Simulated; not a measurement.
# SiGeW3: what a guessed cell relaxes into, part 3 of 4

The task: take a trial cell of SiGeW3 to zero force and stress.

DFT PBE, scalar-relativistic, plane waves, PAW. The steps go on from the part before.

### Step 4. Coarse relaxation, continued

The end of the coarse run is made exact in the group found at a tolerance of 0.06 Å and reduced to its primitive cell.

The input, input.yaml:

```yaml
crystal:
  lattice:
    - [3.6543323839, 0.0, 0.0]
    - [0.0, 3.6543323839, 0.0]
    - [0.0, 0.0, 6.8951455073]
  atoms:
    - { symbol: Si, position: [0.0, 0.0, 0.5139096992] }
    - { symbol: Ge, position: [0.5, 0.5, 0.1158420753] }
    - { symbol: W, position: [0.5, 0.0, 0.8230867723] }
    - { symbol: W, position: [0.0, 0.5, 0.8230867723] }
    - { symbol: W, position: [0.5, 0.5, 0.4905340008] }
basis:
  ecutwfc: 420
kpoints:
  mp_grid: { grid: [6, 6, 4] }
hamiltonian:
  xc: pbe
scf:
  occupations: { method: gaussian, width: 0.1 }
  lower_state_search: "off"
output:
  forces: true
  stress: true
  eigenvalues: true
relax:
  adjacent_minimum: "off"
  f_tol: 0.04
  max_steps: 70
  cell: { stress_tol: 0.4 }
```

On the command line:

```
$ dft run input.yaml --threads 1 --pin off --max-ram 2560MiB --backend cpu --events-out ev --progress --plain --runs-dir out
```

The log of the run:

```text
Warning: RAYON_NUM_THREADS=1 ignored (pool sized by the plan → 1); use --threads N
Engine: dft, aarch64-unknown-linux-gnu
Pseudopotentials: kind: paw
Pseudopotential: Si, paw, valence charge 4, recommended cutoff 420 eV (normal), Si.paw
Pseudopotential: Ge, paw, valence charge 14, recommended cutoff 420 eV (normal), Ge.paw
Pseudopotential: W, paw, valence charge 14, recommended cutoff 420 eV (normal), W.paw
Functional definition: PBE
  parameter kappa = 0.804
  parameter beta = 0.06672455060314922
  exchange = pbe_x(kappa = kappa, mu = beta*pi^2/3)
  correlation = pbe_c(beta = beta)
Crystal: 5 atoms, lattice volume = 92.079 Å³
Basis set: ecut = 420 eV, 1807 PW (Γ), exchange–correlation on 50×50×96 points (8 copies of the dense FFT grid, shifted against one another)
Bands: 36, of which v1, the nominal top of the filled ones, is band 30 counted from 1 (29 counted from 0)
Symmetry: 8 space group operations
Space group: P4mm (ITA 99), of the structure as read, at distance tolerance 4.5e-5 Å
k-points: 30 of 144 (time reversal used)
Non-local potential: Si, projectors of the file, l = 0: 2, l = 1: 2, l = 2: 2
Non-local potential: Ge, projectors of the file, l = 0: 2, l = 1: 2, l = 2: 3, l = 3: 1
Non-local potential: W, projectors of the file, l = 0: 3, l = 1: 2, l = 2: 2, l = 3: 1
PAW form: soft (Blöchl's): semilocal exchange-correlation on the pseudo side does not see the compensation charge
PAW one-centre angular grid: Si, 110 points (default); XC on 64 Gauss nodes
PAW one-centre angular grid: Ge, 590 points (default); XC on 64 Gauss nodes
PAW one-centre angular grid: W, 590 points (default); XC on 64 Gauss nodes
Initial density: superposition of atomic densities (neutral atoms: chi_scale 0, normalization atom), corrected by the library's trained network
Initial wavefunctions: pseudopotential atomic-orbital guess
Functional: x = pbe(κ = 0.804, μ = 0.2195149727645171), c = pbe(β = 0.06672455060314922)
SCF iter   1: F=—  HF=-36082.859842 eV  |F-HF|=—  |Δ(HF+E_count)|=         —  Δρ=5.39e-3  dr2=5.61e-2  ethr=1.77e-3  ⟨swp⟩=6.2  Hψ=4497  notcnv=0
preconditioner: auto → LDOS  [metal: Δε(μ)=0.046 eV  Ē_g=5.457 eV  σ=0.100 eV  W_gap=0.25  n_scr=28 (ndim 8)  ℏωp=19.7 eV  f_vac=0.019  D(μ)=4.21/eV (n_scr^D=38)  β→1.0]
SCF iter   2: F=—  HF=-36082.857858 eV  |F-HF|=—  |Δ(HF+E_count)|=   1.98e-3  Δρ=2.10e-3  dr2=1.36e-2  ethr=9.35e-5  ⟨swp⟩=2.0  Hψ=1654  notcnv=0
SCF iter   3: F=—  HF=-36082.856584 eV  |F-HF|=—  |Δ(HF+E_count)|=   1.27e-3  Δρ=9.36e-4  dr2=3.49e-3  ethr=2.27e-5  ⟨swp⟩=2.0  Hψ=1715  notcnv=0
SCF iter   4: F=—  HF=-36082.856097 eV  |F-HF|=—  |Δ(HF+E_count)|=   4.87e-4  Δρ=3.61e-4  dr2=3.58e-4  ethr=5.81e-6  ⟨swp⟩=2.0  Hψ=1352  notcnv=0
SCF iter   5: F=—  HF=-36082.856052 eV  |F-HF|=—  |Δ(HF+E_count)|=   4.50e-5  Δρ=9.22e-5  dr2=3.02e-5  ethr=5.96e-7  ⟨swp⟩=2.2  Hψ=1303  notcnv=0
SCF iter   6: F=—  HF=-36082.856062 eV  |F-HF|=—  |Δ(HF+E_count)|=   9.37e-6  Δρ=2.17e-5  dr2=1.09e-6  ethr=5.04e-8  ⟨swp⟩=2.0  Hψ=1590  notcnv=0
SCF iter   7: F=-36082.856061 eV  HF=-36082.856061 eV  |F-HF|=9.43e-9  |Δ(HF+E_count)|=   2.26e-7  Δρ=6.24e-6  dr2=2.69e-8  ethr=1.67e-10  ⟨swp⟩=8.8  Hψ=5406  notcnv=0
SCF 1 converged in 7 iterations: F = -36082.856061 eV  dr2 = 2.69e-8
relax step   1: F+E_penalty+E_count = -36082.85606139 eV  Δ(F+E_penalty+E_count) = +0.000e0 eV  max|allowed force component| = 1.415e-1 eV/Å  Δτ_max = 0.0000 Å  P = -0.296 GPa  Ω = 92.079 Å³  (7 SCF iters, dr2 threshold 1.00e-7 eV, accepted)
Crystal: 5 atoms, lattice volume = 91.816 Å³
Basis set: ecut = 420 eV, 1791 PW (Γ), exchange–correlation on 50×50×96 points (8 copies of the dense FFT grid, shifted against one another)
Initial density: handed on by an earlier stage of this run
Initial wavefunctions: those handed on with the density
iter 1 solved again at ethr=5.87e-6 eV; its pass at ethr=3.10e-3 eV (dr2=3.52e-3 eV) is discarded
SCF iter   1: F=—  HF=-36082.857064 eV  |F-HF|=—  |Δ(HF+E_count)|=         —  Δρ=1.33e-3  dr2=3.65e-3  ethr=5.87e-6  ⟨swp⟩=2.1  Hψ=4951  notcnv=0
preconditioner: auto → LDOS  [metal: Δε(μ)=0.052 eV  Ē_g=5.467 eV  σ=0.100 eV  W_gap=0.28  n_scr=28 (ndim 8)  ℏωp=19.8 eV  f_vac=0.016  D(μ)=3.95/eV (n_scr^D=38)  β→1.0]
SCF iter   2: F=—  HF=-36082.856691 eV  |F-HF|=—  |Δ(HF+E_count)|=   3.73e-4  Δρ=5.55e-4  dr2=8.22e-4  ethr=5.87e-6  ⟨swp⟩=2.0  Hψ=1479  notcnv=0
SCF iter   3: F=—  HF=-36082.856555 eV  |F-HF|=—  |Δ(HF+E_count)|=   1.36e-4  Δρ=1.71e-4  dr2=9.35e-5  ethr=1.37e-6  ⟨swp⟩=2.0  Hψ=1845  notcnv=0
SCF iter   4: F=—  HF=-36082.856548 eV  |F-HF|=—  |Δ(HF+E_count)|=   7.20e-6  Δρ=3.74e-5  dr2=3.63e-6  ethr=1.56e-7  ⟨swp⟩=2.0  Hψ=1460  notcnv=0
SCF iter   5: F=-36082.856548 eV  HF=-36082.856548 eV  |F-HF|=6.01e-8  |Δ(HF+E_count)|=   3.53e-7  Δρ=9.23e-6  dr2=9.46e-8  ethr=8.33e-10  ⟨swp⟩=7.4  Hψ=4921  notcnv=0
SCF 2 converged in 5 iterations: F = -36082.856548 eV  dr2 = 9.46e-8
relax step   2: F+E_penalty+E_count = -36082.85654751 eV  Δ(F+E_penalty+E_count) = -4.861e-4 eV  max|allowed force component| = 1.519e-1 eV/Å  Δτ_max = 0.0180 Å  P = -0.119 GPa  Ω = 91.816 Å³  energy of the carried Pulay correction = +7.826e-5 eV  (5 SCF iters, dr2 threshold 5.00e-7 eV, accepted)
Crystal: 5 atoms, lattice volume = 91.803 Å³
iter 1 solved again at ethr=2.17e-6 eV; its pass at ethr=3.10e-3 eV (dr2=1.30e-3 eV) is discarded
SCF iter   1: F=—  HF=-36082.857719 eV  |F-HF|=—  |Δ(HF+E_count)|=         —  Δρ=6.68e-4  dr2=1.39e-3  ethr=2.17e-6  ⟨swp⟩=2.0  Hψ=4254  notcnv=0
preconditioner: auto → LDOS  [metal: Δε(μ)=0.053 eV  Ē_g=5.468 eV  σ=0.100 eV  W_gap=0.29  n_scr=28 (ndim 8)  ℏωp=19.8 eV  f_vac=0.016  D(μ)=4.30/eV (n_scr^D=38)  β→1.0]
SCF iter   2: F=—  HF=-36082.857575 eV  |F-HF|=—  |Δ(HF+E_count)|=   1.43e-4  Δρ=3.53e-4  dr2=3.53e-4  ethr=2.17e-6  ⟨swp⟩=2.0  Hψ=1483  notcnv=0
SCF iter   3: F=—  HF=-36082.857521 eV  |F-HF|=—  |Δ(HF+E_count)|=   5.46e-5  Δρ=1.00e-4  dr2=3.15e-5  ethr=5.88e-7  ⟨swp⟩=2.0  Hψ=1768  notcnv=0
SCF iter   4: F=—  HF=-36082.857515 eV  |F-HF|=—  |Δ(HF+E_count)|=   5.62e-6  Δρ=2.28e-5  dr2=1.28e-6  ethr=5.25e-8  ⟨swp⟩=2.0  Hψ=1451  notcnv=0
SCF iter   5: F=-36082.857515 eV  HF=-36082.857515 eV  |F-HF|=2.56e-8  |Δ(HF+E_count)|=   9.37e-8  Δρ=5.83e-6  dr2=2.94e-8  ethr=8.33e-10  ⟨swp⟩=6.3  Hψ=4485  notcnv=0
SCF 3 converged in 5 iterations: F = -36082.857515 eV  dr2 = 2.94e-8
relax step   3: F+E_penalty+E_count = -36082.85751488 eV  Δ(F+E_penalty+E_count) = -9.674e-4 eV  max|allowed force component| = 7.397e-3 eV/Å  Δτ_max = 0.0078 Å  P = +0.100 GPa  Ω = 91.803 Å³  energy of the carried Pulay correction = +8.220e-5 eV  (5 SCF iters, dr2 threshold 5.00e-7 eV, accepted)
Initial wavefunctions: pseudopotential atomic-orbital guess (no wavefunctions were taken with the density)
iter 1 solved again at ethr=8.50e-8 eV; its pass at ethr=3.10e-3 eV (dr2=5.10e-5 eV) is discarded
SCF iter   1: F=—  HF=-36082.857439 eV  |F-HF|=—  |Δ(HF+E_count)|=         —  Δρ=8.43e-6  dr2=3.78e-8  ethr=8.50e-8  ⟨swp⟩=4.0  Hψ=7496  notcnv=0
preconditioner: auto → LDOS  [metal: Δε(μ)=0.051 eV  Ē_g=5.469 eV  σ=0.100 eV  W_gap=0.28  n_scr=28 (ndim 8)  ℏωp=19.8 eV  f_vac=0.016  D(μ)=4.24/eV (n_scr^D=38)  β→1.0]
SCF iter   2: F=—  HF=-36082.857448 eV  |F-HF|=—  |Δ(HF+E_count)|=   8.87e-6  Δρ=6.25e-6  dr2=2.76e-8  ethr=6.30e-11  ⟨swp⟩=3.0  Hψ=2289  notcnv=0
SCF iter   3: F=-36082.857448 eV  HF=-36082.857448 eV  |F-HF|=1.30e-9  |Δ(HF+E_count)|=   2.77e-8  Δρ=1.32e-6  dr2=1.38e-9  ethr=5.33e-12  ⟨swp⟩=5.6  Hψ=5015  notcnv=0
SCF 4 converged in 3 iterations: F = -36082.857448 eV  dr2 = 1.38e-9
relax step   4: F+E_penalty+E_count = -36082.85744771 eV  Δ(F+E_penalty+E_count) = +6.717e-5 eV  max|allowed force component| = 7.415e-3 eV/Å  Δτ_max = 0.0000 Å  P = +0.100 GPa  Ω = 91.803 Å³  stress off target by 1.60e-1 GPa  SCF on the basis re-selected at this cell (its energy is not comparable with the rows above)  (3 SCF iters)
basis re-selected at this cell: Δ(F+E_penalty+E_count) = +6.717e-5 eV, ΔP = +0.000 GPa vs the last step (what re-selecting the basis moved, of the pressure what is left beyond the Pulay correction that the steps carried, after the strain that the cell walked since its last selection, with what the two solves' SCF thresholds leave and, on support functions, any second-order correction that the steps lacked; it is no measure of the basis error at this ecutwfc). This SCF's stress stands 1.60e-1 GPa from its target on what of the cell is left free (relax.cell.stress_tol is 4.00e-1 GPa) and its largest allowed force component is 7.42e-3 eV/Å (relax.f_tol is 4.00e-2 eV/Å): within both
SCF converged after 3 iterations
Free energy (F): -36082.857448 eV
Harris-Foulkes:  -36082.857448 eV  (|F-HF|=1.30e-9)
Internal energy: -36082.836250 eV  (E = F + TS)
E sigma→0 (E₀):  -36082.846849 eV
Entropy (-TS):   -0.021197 eV (-4.239 meV/atom)
Fermi energy:    14.889112 eV
--- Per-component energies (eV) ---
  E_band       = -577.065528
  E_kinetic    = 1502.970926
  E_local      = -5731.315285  (includes V_loc(G=0)·N_el)
  E_nonlocal   = 448.158154
  E_hartree    = 2359.887832
  E_xc         = -930.300294
  E_vxc        = -826.159833  (∫ρ·V_xc dr)
  E_paw        = -28220.527019  (= ΣΔE_a)
  E_vpaw       = -690.494584  (= ΣTr[D̂ρ^β])
  E_aug_tail   = 0.000156  (compensation charges beyond the density's cutoff)
  E_ewald      = -5511.710722
  E_smearing   = -0.021197  (= −TS)
  E_closure    = 0.000000  (closes the sum)
  Σ components = -36082.857448   (vs F -36082.857448, Δ=0.00e0)
--- Forces (eV/Å), atoms counted from 1 ---
  atom   1  Si     0.00000000    -0.00000000     0.00000421
  atom   2  Ge    -0.00000000    -0.00000000    -0.00741583
  atom   3  W      0.00000000    -0.00000000     0.00652727
  atom   4  W     -0.00000000     0.00000000     0.00652727
  atom   5  W      0.00000000    -0.00000000    -0.00564476
  max |Σ_I F_I| component: 1.85e-6 eV/Å
--- Stress (GPa, compression-positive) ---
        0.070181      -0.000000       0.000000
       -0.000000       0.070181       0.000000
        0.000000       0.000000       0.159653
  P = ⅓ Tr σ = 0.1000 GPa (1.000 kbar)
--- Band table (eV; the first three rows and the last of 30) ---
  k-point 0: bands = ["-59.2182", "-59.0526", "-58.8074", "-23.9197", "-23.9197", "-23.5638", "-23.5188", "-23.5188", "-23.1747", "-23.0449", "-22.5909", "-22.5909", "-9.0745", "-9.0535", "-9.0025", "-9.0025", "-8.9907", "3.8397", "5.9341", "8.3003", "9.3723", "10.5402", "11.2517", "11.2517", "11.5037", "12.2870", "13.0656", "14.2321", "15.1282", "15.1282", "15.6487", "15.6487", "16.7340", "17.8258", "17.8258", "17.9173"]
  k-point 1: bands = ["-59.2182", "-59.0526", "-58.8073", "-23.9197", "-23.9197", "-23.5627", "-23.5188", "-23.5188", "-23.1759", "-23.0449", "-22.5909", "-22.5909", "-9.0745", "-9.0535", "-9.0026", "-9.0026", "-8.9905", "3.9906", "5.6493", "8.4151", "9.1875", "10.5405", "11.2975", "11.2975", "11.5217", "12.6667", "13.1125", "14.2307", "14.8628", "14.8628", "15.7602", "15.7602", "16.5995", "17.7421", "17.7421", "18.0866"]
  k-point 2: bands = ["-59.2182", "-59.0526", "-58.8073", "-23.9197", "-23.9197", "-23.5616", "-23.5187", "-23.5187", "-23.1772", "-23.0449", "-22.5908", "-22.5908", "-9.0745", "-9.0535", "-9.0026", "-9.0026", "-8.9902", "4.2020", "5.3153", "8.5775", "8.9698", "10.5408", "11.3461", "11.3461", "11.5400", "12.8504", "13.3758", "14.2294", "14.6553", "14.6553", "15.8129", "15.8129", "16.4737", "17.7006", "17.7006", "18.2810"]
  k-point 29: bands = ["-59.2143", "-58.9293", "-58.9293", "-24.1614", "-24.1172", "-23.6154", "-23.6154", "-23.2863", "-23.1789", "-23.1789", "-22.4547", "-22.4477", "-9.0612", "-9.0544", "-9.0051", "-9.0051", "-8.9817", "6.1585", "6.9336", "9.6670", "9.6670", "11.4562", "11.7933", "11.7933", "11.7946", "12.2966", "12.5048", "12.5048", "14.3228", "14.8041", "14.8041", "15.5017", "15.9722", "16.0487", "16.0487", "18.2709"]
--- Relaxed structure (3 steps of the walk, 3 accepted, 1 SCFs on fresh bases) ---
  F+E_penalty+E_count = -36082.85744771 eV   max|allowed force component| = 7.415e-3 eV/Å   (the final SCF, on the basis selected at the relaxed cell)
  cell:  # Å, volume = 91.8026 Å³
    - [3.647301901201797, 0.0, 3.117157059674695e-33]
    - [0.0, 3.647301901201797, 0.0]
    - [5.881580884721352e-33, 0.0, 6.900992008773902]
  atoms:
    - { symbol: Si, position: [1.3913499153998789e-33, 0.0, 0.5144881664932577] }
    - { symbol: Ge, position: [0.49999999999999994, 0.49999999999999994, 0.11642784066624723] }
    - { symbol: W, position: [0.49999999999999994, 0.0, 0.8232435285023016] }
    - { symbol: W, position: [-4.005401271605711e-34, 0.49999999999999994, 0.8232435285023016] }
    - { symbol: W, position: [0.49999999999999994, 0.49999999999999994, 0.4890562557358915] }
```

Run time: 30 s. Hardware: 1 thread of Arm Neoverse V2, shared host; peak memory 0.38 GiB.

Step by step:

| step | E - E(step 1) (eV/cell) | largest force component (eV/Å) | pressure (GPa) | volume (Å³) |
| --- | --- | --- | --- | --- |
| 1 | 0.0000 | 0.1415 | -0.30 | 92.08 |
| 2 | -0.0005 | 0.1519 | -0.12 | 91.82 |
| 3 | -0.0015 | 0.0074 | 0.10 | 91.80 |
| 4 | -0.0014 | 0.0074 | 0.10 | 91.80 |

Step 1 is the start. Step 4 repeats the geometry before it on a plane-wave basis chosen anew for that cell, so its energy need not be comparable with the rows above.

|  | before | after | change |
| --- | --- | --- | --- |
| a (Å) | 3.654 | 3.647 | -0.2 % |
| b (Å) | 3.654 | 3.647 | -0.2 % |
| c (Å) | 6.895 | 6.901 | +0.1 % |
| volume (Å³/atom) | 18.42 | 18.36 | -0.3 % |
| shortest distance (Å) | 2.584 | 2.572 | -0.5 % |
| space group (0.01 Å) | P4mm | P4mm | same |

Forces and stress were held to the start's 8 operations: a distortion of lower symmetry was not tested.

### Step 5. Relaxation on the finer mesh

The end of the coarse run is made exact in the group found at a tolerance of 0.06 Å and reduced to its primitive cell.

The input, input.yaml:

```yaml
crystal:
  lattice:
    - [3.6473019012, 0.0, 0.0]
    - [0.0, 3.6473019012, 0.0]
    - [0.0, 0.0, 6.9009920088]
  atoms:
    - { symbol: Si, position: [0.0, 0.0, 0.5144881665] }
    - { symbol: Ge, position: [0.5, 0.5, 0.1164278407] }
    - { symbol: W, position: [0.5, 0.0, 0.8232435285] }
    - { symbol: W, position: [0.0, 0.5, 0.8232435285] }
    - { symbol: W, position: [0.5, 0.5, 0.4890562557] }
basis:
  ecutwfc: 420
kpoints:
  mp_grid: { grid: [10, 10, 6] }
hamiltonian:
  xc: pbe
scf:
  occupations: { method: gaussian, width: 0.1 }
output:
  forces: true
  stress: true
  eigenvalues: true
  write_density: true
  write_potential: true
  elf: true
  volumetric_format: npy
relax:
  adjacent_minimum: "off"
  f_tol: 0.01
  max_steps: 80
  cell: { stress_tol: 0.05 }
```

On the command line:

```
$ dft run input.yaml --threads 1 --pin off --max-ram 2560MiB --backend cpu --events-out ev --progress --plain --runs-dir out
```

The log of the run, shortened:

```text
Warning: RAYON_NUM_THREADS=1 ignored (pool sized by the plan → 1); use --threads N
[...]
[... 5 set-up lines as earlier in the session ...]
[...]
Crystal: 5 atoms, lattice volume = 91.803 Å³
[...]
  cell:  # Å, volume = 91.8519 Å³
    - [3.648287582746006, 0.0, 5.6056982443278195e-33]
    - [0.0, 3.648287582746006, 0.0]
    - [1.0606437261232132e-32, 0.0, 6.900971384694872]
  atoms:
    - { symbol: Si, position: [1.3940318599646122e-33, 0.0, 0.5151816363231273] }
    - { symbol: Ge, position: [0.5, 0.5, 0.11620858153910764] }
    - { symbol: W, position: [0.5, 0.0, 0.8230899248276321] }
    - { symbol: W, position: [-4.013122021110245e-34, 0.5, 0.8230899248276321] }
    - { symbol: W, position: [0.5, 0.5, 0.4888892523825011] }
```

It took 98 s on 1 thread of Arm Neoverse V2, shared host; peak memory 0.49 GiB.

Relaxation path:

```
step  energy from step 1 (eV/cell)  largest force component (eV/Å)  pressure (GPa)  volume (Å³)
   1                        0.0000                          0.0212            0.07        91.80
   2                        0.0000                          0.0051           -0.09        91.90
   3                       -0.0001                          0.0083            0.03        91.85
   4                       -0.0001                          0.0083            0.03        91.85
```

Step 1 is the start. Step 4 repeats the geometry before it on a plane-wave basis chosen anew for that cell, so its energy need not be comparable with the rows above.

|  | before | after | change |
| --- | --- | --- | --- |
| a (Å) | 3.647 | 3.648 | 0.0 % |
| b (Å) | 3.647 | 3.648 | 0.0 % |
| c (Å) | 6.901 | 6.901 | 0.0 % |
| volume (Å³/atom) | 18.36 | 18.37 | +0.1 % |
| shortest distance (Å) | 2.572 | 2.572 | 0.0 % |
| space group (0.01 Å) | P4mm | P4mm | same |

The run keeps the 8 symmetry operations of the start, so it could not have lowered the symmetry.

Density in a lattice plane of the grid's cell (edges 3.65 and 6.90 Å, at 0.500 of the third edge), which holds Ge and W.

Ten even steps from '0' (0.05 e/Å³) to '9' (36.59 e/Å³):
```
000000000000
100000000000
110000000001
110000000001
100000000000
000000000000
000000000000
000000000000
000001110000
000001110000
000001110000
000000000000
000000000000
000000000000
000000000000
000000000000
000002620000
000004940000
000000100000
000000000000
```
Columns run along the first of these edges and rows up along the second, over one cell in 12 and 20 even steps from the bottom left corner. Atoms in the plane (fractional): Ge at (0.50, 0.12), W at (1.00, 0.82), W at (0.50, 0.49).

ELF in the same plane.

Values, 12 rows by 6 columns:
```
0.72 0.37 0.30 0.42 0.30 0.37
0.05 0.66 0.21 0.41 0.21 0.66
0.69 0.49 0.29 0.44 0.29 0.49
0.26 0.29 0.36 0.21 0.36 0.29
0.32 0.28 0.40 0.63 0.40 0.28
0.37 0.15 0.65 0.12 0.65 0.15
0.40 0.18 0.54 0.65 0.54 0.18
0.21 0.22 0.29 0.33 0.29 0.22
0.07 0.33 0.63 0.62 0.63 0.33
0.13 0.40 0.33 0.05 0.33 0.40
0.35 0.50 0.25 0.02 0.25 0.50
0.26 0.41 0.44 0.35 0.44 0.41
```
Columns run along the first of these edges and rows up along the second, over one cell in 6 and 12 even steps from the bottom left corner. Atoms in the plane (fractional): Ge at (0.50, 0.12), W at (1.00, 0.82), W at (0.50, 0.49).

Both are smooth fields of the valence electrons: close to the nuclei they are not physical.

Maxima of ELF outside the ion cores: 0.79 beside Si, off the lines to its neighbours, 1.0 Å from Si; 0.67 on the Ge–W line, 1.2 Å from Ge; 0.61 in the shell around Si, 1.0 Å from Si.

[end of part 3 of 4]
